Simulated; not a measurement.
# WS: magnetic order and moments, part 2 of 2

This session on WS sets out to find which magnetic order is lowest.

DFT PBE, scalar-relativistic, plane waves, PAW for the base; runs at other levels say so in their headings and inputs. Steps at another level of theory say so in their titles or inputs.

## (4) Start: large parallel starting moments, with r2SCAN

Contents of input.yaml:

```yaml
crystal:
  lattice:
    - [0.0, 2.6669566061, 2.6669566061]
    - [2.6669566061, 0.0, 2.6669566061]
    - [2.6669566061, 2.6669566061, 0.0]
  atoms:
    - { symbol: W, position: [0.0, 0.0, 0.0], spin: 2.5 }
    - { symbol: S, position: [0.25, 0.25, 0.25] }
basis:
  ecutwfc: 500
kpoints:
  mp_grid: { grid: [14, 14, 14] }
hamiltonian:
  xc: r2scan
scf:
  occupations: { method: gaussian, width: 0.1 }
  lower_state_search: "off"
output:
  forces: true
  stress: true
  eigenvalues: true
  populations: true
magnetization:
  spin_polarized: true
```

Started as:

```bash
dft run input.yaml --threads 1 --pin off --max-ram 2560MiB --backend cpu --events-out ev --progress --plain --runs-dir out
```

The program printed:

```text
Warning: RAYON_NUM_THREADS=1 ignored (pool sized by the plan → 1); use --threads N
Engine: dft, x86_64-unknown-linux-gnu
Pseudopotentials: kind: paw
Pseudopotential: W, paw, valence charge 14, recommended cutoff 500 eV (meta_gga), W.paw
Pseudopotential: S, paw, valence charge 6, recommended cutoff 500 eV (meta_gga), S.paw
Functional definition: r2SCAN
  parameter k0 = 0.174
  parameter k1 = 0.065
  parameter a1 = 4.9479
  exchange = r2scan_x(k0 = k0, k1 = k1, a1 = a1)
  correlation = r2scan_c
Crystal: 2 atoms, lattice volume = 37.938 Å³
Basis set: ecut = 500 eV, 941 PW (Γ), exchange–correlation on 120×120×120 points (64 copies of the dense FFT grid, shifted against one another)
Bands: 16, of which v1, the nominal top of the filled ones, is band 10 counted from 1 (9 counted from 0)
Symmetry: 24 space group operations
Space group: F-43m (ITA 216), of the structure as read, at distance tolerance 3.4e-5 Å
Magnetic group: BNS 216.74 (UNI 1576), of the structure as read, at distance tolerance 3.4e-5 Å
k-points: 104 of 2744 (time reversal used)
Non-local potential: W, projectors of the file, l = 0: 3, l = 1: 2, l = 2: 2, l = 3: 1
Non-local potential: S, projectors of the file, l = 0: 2, l = 1: 2, l = 2: 2
PAW form: soft (Blöchl's): semilocal exchange-correlation on the pseudo side does not see the compensation charge
PAW frozen core: W, regenerated for the run's functional (the file was generated under x = pbe(κ = 0.804, μ = 0.2195149727645171), c = pbe(β = 0.06672455060314922))
PAW frozen core: S, regenerated for the run's functional (the file was generated under x = pbe(κ = 0.804, μ = 0.2195149727645171), c = pbe(β = 0.06672455060314922))
PAW one-centre angular grid: W, 590 points (default); XC on 160 Gauss nodes
PAW one-centre angular grid: S, 302 points (default); XC on 160 Gauss nodes
Initial density: superposition of atomic densities (chi_scale 0.1, normalization cell)
Starting moments: Σ|m| = 2.5 μB on 1 of 2 sites
Initial wavefunctions: pseudopotential atomic-orbital guess
Functional: x = r2scan, c = r2scan; τ floored in thin density (d = 2e-4 eV/Å³)
iter 1 solved again at ethr=2.62e-3 eV; its pass at ethr=3.10e-3 eV (dr2=5.24e-1 eV) is discarded
SCF iter   1: F=-11302.108152 eV  HF=-11301.600405 eV  |F-HF|=5.08e-1  |Δ(HF+E_count)|=         —  Δρ=5.85e-2 (↑5.85e-2 ↓5.81e-2)  dr2=5.27e-1  dr2_τ=1.27e-1  dr2_m=1.02e0  M=1.426 μB ∫|m|=1.486 μB  β_m=0.30  ethr=2.62e-3  ⟨swp⟩=1.0  Hψ=26243  notcnv=0
preconditioner: auto → Kerker (q_TF=auto, 2.452 Å⁻¹)  [metal: Δε(μ)=0.010 eV  Ē_g=11.190 eV  σ=0.100 eV  W_gap=0.06  n_scr=14 (ndim 8)  ℏωp=20.9 eV  f_vac=0.000  D(μ)=1.71/eV (n_scr^D=14)]
spin=Collinear: Kerker preconditioning applied to the charge; magnetization (m = ρ↑ − ρ↓) channel mixes plain (no charge-response kernel on spin).
SCF iter   2: F=-11302.190658 eV  HF=-11301.923931 eV  |F-HF|=2.67e-1  |Δ(HF+E_count)|=   3.24e-1  Δρ=4.33e-2 (↑4.33e-2 ↓4.30e-2)  dr2=3.26e-1  dr2_τ=1.48e-2  dr2_m=5.48e-1  M=1.373 μB ∫|m|=1.428 μB  β_m=0.30  ethr=2.62e-3  ⟨swp⟩=2.0  Hψ=5303  notcnv=0  κ⁻¹=1.0e0(r=1)
SCF iter   3: F=-11302.244633 eV  HF=-11302.092346 eV  |F-HF|=1.52e-1  |Δ(HF+E_count)|=   1.68e-1  Δρ=3.06e-2 (↑2.77e-2 ↓3.06e-2)  dr2=2.42e-2  dr2_τ=7.69e-3  dr2_m=2.92e-1  M=1.321 μB ∫|m|=1.382 μB  β_m=0.30  ethr=1.63e-3  ⟨swp⟩=2.3  Hψ=6468  notcnv=0  defer=5  κ⁻¹=9.7e-4(r=2)
SCF iter   4: F=-11302.263013 eV  HF=-11302.176499 eV  |F-HF|=8.65e-2  |Δ(HF+E_count)|=   8.42e-2  Δρ=2.23e-2 (↑2.05e-2 ↓2.23e-2)  dr2=1.39e-2  dr2_τ=3.60e-3  dr2_m=1.57e-1  M=1.305 μB ∫|m|=1.365 μB  β_m=0.30  ethr=1.21e-4  ⟨swp⟩=1.8  Hψ=7148  notcnv=0  defer=7  κ⁻¹=9.7e-4(r=3)
SCF iter   5: F=-11302.274506 eV  HF=-11302.222969 eV  |F-HF|=5.15e-2  |Δ(HF+E_count)|=   4.65e-2  Δρ=1.58e-2 (↑1.56e-2 ↓1.58e-2)  dr2=2.65e-3  dr2_τ=1.95e-3  dr2_m=8.48e-2  M=1.296 μB ∫|m|=1.354 μB  β_m=0.30  ethr=6.94e-5  ⟨swp⟩=2.2  Hψ=5635  notcnv=0  defer=7  κ⁻¹=1.8e-4(r=4)
SCF iter   6: F=-11302.279490 eV  HF=-11302.251085 eV  |F-HF|=2.84e-2  |Δ(HF+E_count)|=   2.81e-2  Δρ=1.17e-2 (↑1.17e-2 ↓1.13e-2)  dr2=4.52e-4  dr2_τ=1.00e-3  dr2_m=4.57e-2  M=1.291 μB ∫|m|=1.347 μB  β_m=0.30  ethr=1.32e-5  ⟨swp⟩=2.0  Hψ=5719  notcnv=0  defer=7  κ⁻¹=3.2e-5(r=5)
SCF iter   7: F=-11302.282239 eV  HF=-11302.265957 eV  |F-HF|=1.63e-2  |Δ(HF+E_count)|=   1.49e-2  Δρ=8.41e-3 (↑8.39e-3 ↓8.41e-3)  dr2=1.79e-5  dr2_τ=5.29e-4  dr2_m=2.45e-2  M=1.287 μB ∫|m|=1.343 μB  β_m=1.20  ethr=2.26e-6  ⟨swp⟩=2.0  Hψ=5961  notcnv=0  defer=7
Mixer restart at iter 7: flushing history
spin-set hold released at iteration 7 (site moments contracting): the magnetisation degrees of freedom join the quasi-Newton model from the next iteration; the mixer history was flushed
SCF iter   8: F=-11302.286487 eV  HF=-11302.284591 eV  |F-HF|=1.90e-3  |Δ(HF+E_count)|=   1.86e-2  Δρ=1.05e-3 (↑9.91e-4 ↓1.05e-3)  dr2=4.73e-5  dr2_τ=6.71e-5  dr2_m=3.47e-4  M=1.274 μB ∫|m|=1.327 μB  β_m=1.20  ethr=8.94e-8  ⟨swp⟩=4.1  Hψ=8419  notcnv=0  defer=36  κ⁻¹=1.0e0(r=1)
SCF iter   9: F=-11302.286791 eV  HF=-11302.286187 eV  |F-HF|=6.04e-4  |Δ(HF+E_count)|=   1.60e-3  Δρ=2.77e-4 (↑2.68e-4 ↓2.77e-4)  dr2=2.51e-5  dr2_τ=2.15e-6  dr2_m=1.57e-5  M=1.275 μB ∫|m|=1.327 μB  β_m=1.20  ethr=8.94e-8  ⟨swp⟩=3.7  Hψ=7089  notcnv=0  defer=140  κ⁻¹=8.6e-3(r=2)
SCF iter  10: F=-11302.286840 eV  HF=-11302.286547 eV  |F-HF|=2.93e-4  |Δ(HF+E_count)|=   3.60e-4  Δρ=1.27e-4 (↑1.27e-4 ↓1.20e-4)  dr2=1.06e-5  dr2_τ=4.20e-7  dr2_m=2.40e-7  M=1.275 μB ∫|m|=1.326 μB  β_m=1.20  ethr=8.94e-8  ⟨swp⟩=2.0  Hψ=5157  notcnv=0  defer=168  κ⁻¹=3.7e-4(r=3)
SCF iter  11: F=-11302.286856 eV  HF=-11302.286756 eV  |F-HF|=1.00e-4  |Δ(HF+E_count)|=   2.09e-4  Δρ=8.37e-5 (↑8.37e-5 ↓7.15e-5)  dr2=3.95e-6  dr2_τ=1.55e-7  dr2_m=1.04e-7  M=1.274 μB ∫|m|=1.325 μB  β_m=1.20  ethr=5.28e-8  ⟨swp⟩=2.1  Hψ=5064  notcnv=0  defer=172  κ⁻¹=5.0e-5(r=4)
SCF iter  12: F=-11302.286863 eV  HF=-11302.286854 eV  |F-HF|=8.14e-6  |Δ(HF+E_count)|=   9.85e-5  Δρ=3.46e-5 (↑3.46e-5 ↓3.44e-5)  dr2=1.27e-6  dr2_τ=1.90e-8  dr2_m=3.93e-9  M=1.274 μB ∫|m|=1.325 μB  β_m=1.20  ethr=1.98e-8  ⟨swp⟩=2.0  Hψ=5107  notcnv=0  defer=176  κ⁻¹=5.6e-6(r=5)
SCF iter  13: F=-11302.286863 eV  HF=-11302.286863 eV  |F-HF|=3.39e-7  |Δ(HF+E_count)|=   8.54e-6  Δρ=1.41e-5 (↑1.16e-5 ↓1.41e-5)  dr2=2.42e-7  dr2_τ=2.31e-9  dr2_m=8.69e-9  M=1.274 μB ∫|m|=1.325 μB  β_m=1.20  ethr=6.35e-9  ⟨swp⟩=2.0  Hψ=5100  notcnv=0  defer=180  κ⁻¹=3.3e-6(r=6)
SCF iter  14: F=-11302.286863 eV  HF=-11302.286862 eV  |F-HF|=1.68e-6  |Δ(HF+E_count)|=   1.28e-6  Δρ=7.04e-6 (↑7.04e-6 ↓5.03e-6)  dr2=2.56e-8  dr2_τ=1.20e-9  dr2_m=1.16e-9  M=1.274 μB ∫|m|=1.325 μB  β_m=1.20  ethr=5.00e-10  ⟨swp⟩=9.8  Hψ=15799  notcnv=0  κ⁻¹=1.9e-7(r=7)
SCF iter  15: F=-11302.286863 eV  HF=-11302.286863 eV  |F-HF|=4.57e-7  |Δ(HF+E_count)|=   1.30e-6  Δρ=3.93e-6 (↑3.93e-6 ↓3.40e-6)  dr2=1.22e-8  dr2_τ=2.43e-10  dr2_m=2.46e-10  M=1.274 μB ∫|m|=1.325 μB  β_m=1.20  ethr=1.28e-10  ⟨swp⟩=4.9  Hψ=12393  notcnv=0  κ⁻¹=9.0e-8(r=8)
SCF iter  16: F=-11302.286863 eV  HF=-11302.286863 eV  |F-HF|=1.27e-8  |Δ(HF+E_count)|=   4.69e-7  Δρ=1.38e-6 (↑9.72e-7 ↓1.38e-6)  dr2=1.64e-9  dr2_τ=5.81e-11  dr2_m=1.75e-10  M=1.274 μB ∫|m|=1.325 μB  β_m=1.20  ethr=6.11e-11  ⟨swp⟩=5.0  Hψ=14473  notcnv=0  κ⁻¹=2.3e-6(r=8)
SCF iter  17: F=-11302.286863 eV  HF=-11302.286863 eV  |F-HF|=4.23e-8  |Δ(HF+E_count)|=   3.09e-8  Δρ=9.51e-7 (↑9.51e-7 ↓6.73e-7)  dr2=5.47e-10  dr2_τ=2.35e-11  dr2_m=3.79e-11  M=1.274 μB ∫|m|=1.325 μB  β_m=1.20  ethr=8.21e-12  ⟨swp⟩=3.0  Hψ=8363  notcnv=0  κ⁻¹=7.3e-6(r=8)
SCF iter  18: F=-11302.286863 eV  HF=-11302.286863 eV  |F-HF|=1.53e-8  |Δ(HF+E_count)|=   2.97e-8  Δρ=5.79e-7 (↑5.79e-7 ↓4.71e-7)  dr2=2.11e-10  dr2_τ=8.53e-12  dr2_m=1.59e-11  M=1.274 μB ∫|m|=1.325 μB  ethr=2.73e-12  ⟨swp⟩=3.0  Hψ=8280  notcnv=0
SCF 1 converged in 18 iterations: F = -11302.286863 eV  dr2 = 2.11e-10
this state was not tested for a lower state beside it, because the mixer in use, unlike msr1, does not test its closes by its own steps (another_mixer; see scf.mixing.algorithm and scf.lower_state_search)
SCF converged after 18 iterations
Magnetization: 1.2739 μB (10.6370 up, 9.3630 down)
Absolute magnetization: 1.3257 μB (∫|ρ↑−ρ↓|, with the PAW one-centre terms)
Spin contamination: 0.0186 ħ² per cell (⟨S²⟩ above its minimum at these occupations)
Per-site moments (μB) at R_I (Å): [(0.7262064088527878, 0.9527315208152481), (0.01886601981409702, 0.9527315208152481)]
Free energy (F): -11302.286863 eV
Harris-Foulkes:  -11302.286863 eV  (|F-HF|=1.53e-8)
Internal energy: -11302.281149 eV  (E = F + TS)
E sigma→0 (E₀):  -11302.284006 eV
Entropy (-TS):   -0.005715 eV (-2.857 meV/atom)
Fermi energy:    13.109569 eV
--- Per-component energies (eV) ---
  E_band       = -200.332269
  E_kinetic    = 563.554008
  E_local      = -1149.931561  (includes V_loc(G=0)·N_el)
  E_nonlocal   = 31.711625
  E_hartree    = 415.692232
  E_xc         = -340.815461
  E_vxc        = -354.935097  (∫ρ·V_xc dr)
  E_paw        = -9204.152061  (= ΣΔE_a)
  E_vpaw       = -140.238064  (= ΣTr[D̂ρ^β])
  E_aug_tail   = -0.000048  (compensation charges beyond the density's cutoff)
  E_vtau       = 18.122750  (kinetic-family band-sum trace: ∫τ·v_τ [+ j·A + Jᵃ·Aᵃ] dr)
  E_ewald      = -1617.642167
  E_core_change = -0.697716  (= ΣΔE_core)
  E_smearing   = -0.005715  (= −TS)
  E_closure    = 0.000000  (closes the sum)
  Σ components = -11302.286863   (vs F -11302.286863, Δ=0.00e0)
--- Forces (eV/Å), atoms counted from 1 ---
  atom   1  W     -0.00000000     0.00000000    -0.00000000
  atom   2  S     -0.00000000     0.00000000     0.00000000
  max |Σ_I F_I| component: 2.04e-16 eV/Å
--- Stress (GPa, compression-positive) ---
        0.855169       0.000000       0.000000
       -0.000000       0.855169      -0.000000
        0.000000      -0.000000       0.855169
  P = ⅓ Tr σ = 0.8552 GPa (8.552 kbar)
--- Band table (eV; the first three rows and the last of 208) ---
  k-point 0 ↑: bands = ["-62.9795", "-26.8056", "-26.8056", "-26.8056", "-3.4834", "6.5465", "6.5465", "6.5465", "11.5779", "11.5779", "13.9343", "18.0276", "18.0276", "18.0276", "21.2017", "21.2017"]
  k-point 1 ↑: bands = ["-62.9794", "-26.8104", "-26.8063", "-26.8063", "-3.4342", "6.4660", "6.5746", "6.5746", "11.5537", "11.5537", "14.1539", "17.8069", "18.0555", "18.0555", "20.8398", "21.1730"]
  k-point 2 ↑: bands = ["-62.9790", "-26.8238", "-26.8082", "-26.8082", "-3.2949", "6.2690", "6.6506", "6.6506", "11.5095", "11.5095", "14.7237", "17.1925", "18.0297", "18.0297", "20.0879", "21.1825"]
  k-point 103 ↓: bands = ["-62.4442", "-26.1157", "-26.0844", "-26.0684", "-2.0415", "6.3030", "6.8891", "8.1280", "10.9430", "12.5805", "14.4356", "15.1179", "16.8380", "21.0464", "21.5302", "22.2221"]
--- Löwdin populations: 2 sites ---
  site symbol       q [e]    m [muB]
     0      W     13.7892     1.2566
     1      S      5.9360    -0.0333
  spilling = 0.013740 (of n_electrons = 20.000000)
```

Wall time 45 s (1 thread of Intel Xeon at 2.70GHz, shared host); peak memory 0.59 GiB.

Result: -5651.1420 eV/atom at zero smearing, pressure 0.86 GPa and no gap on the mesh. Site moments in spheres: W +0.73 μB; cell moment 1.27 μB. The log warns that the state wasn't tested for a lower one.

## (5) The magnetic starts in order of energy with r2SCAN

All runs keep the base geometry. Energies are extrapolated to zero smearing. The moments by site are integrated in spheres around the atoms, sized by the neighbour distance.

```tsv
start	ends	energy above the lowest (meV/atom)	site moments (μB)	gap on the mesh (eV)	pressure (GPa)	CPU time
large parallel starting moments	ferromagnetic	0.00	W +0.73	metal	0.9	45 s
no spin	non-magnetic (imposed)	25.6	none	metal	-2.8	9.6 s
```

## (6) Results

This closing draws on all 2 parts.

| quantity | value |
| --- | --- |
| large parallel starting moments with U = 7 eV | pressure 33.6 GPa, no gap on the mesh, moments W +1.98, S -0.11 μB |
| lowest state with r2SCAN | ferromagnetic; moments W +0.73 μB; metal |

In words: The lowest state with r2SCAN is ferromagnetic, with site moments W +0.73 μB; the best non-magnetic state lies 25.6 meV/atom higher. The states are those that the runs reached from these starts; a lower one can exist. Other magnetic orders or occupations could lie lower; they were not searched in full. The runs treat W without spin-orbit coupling.
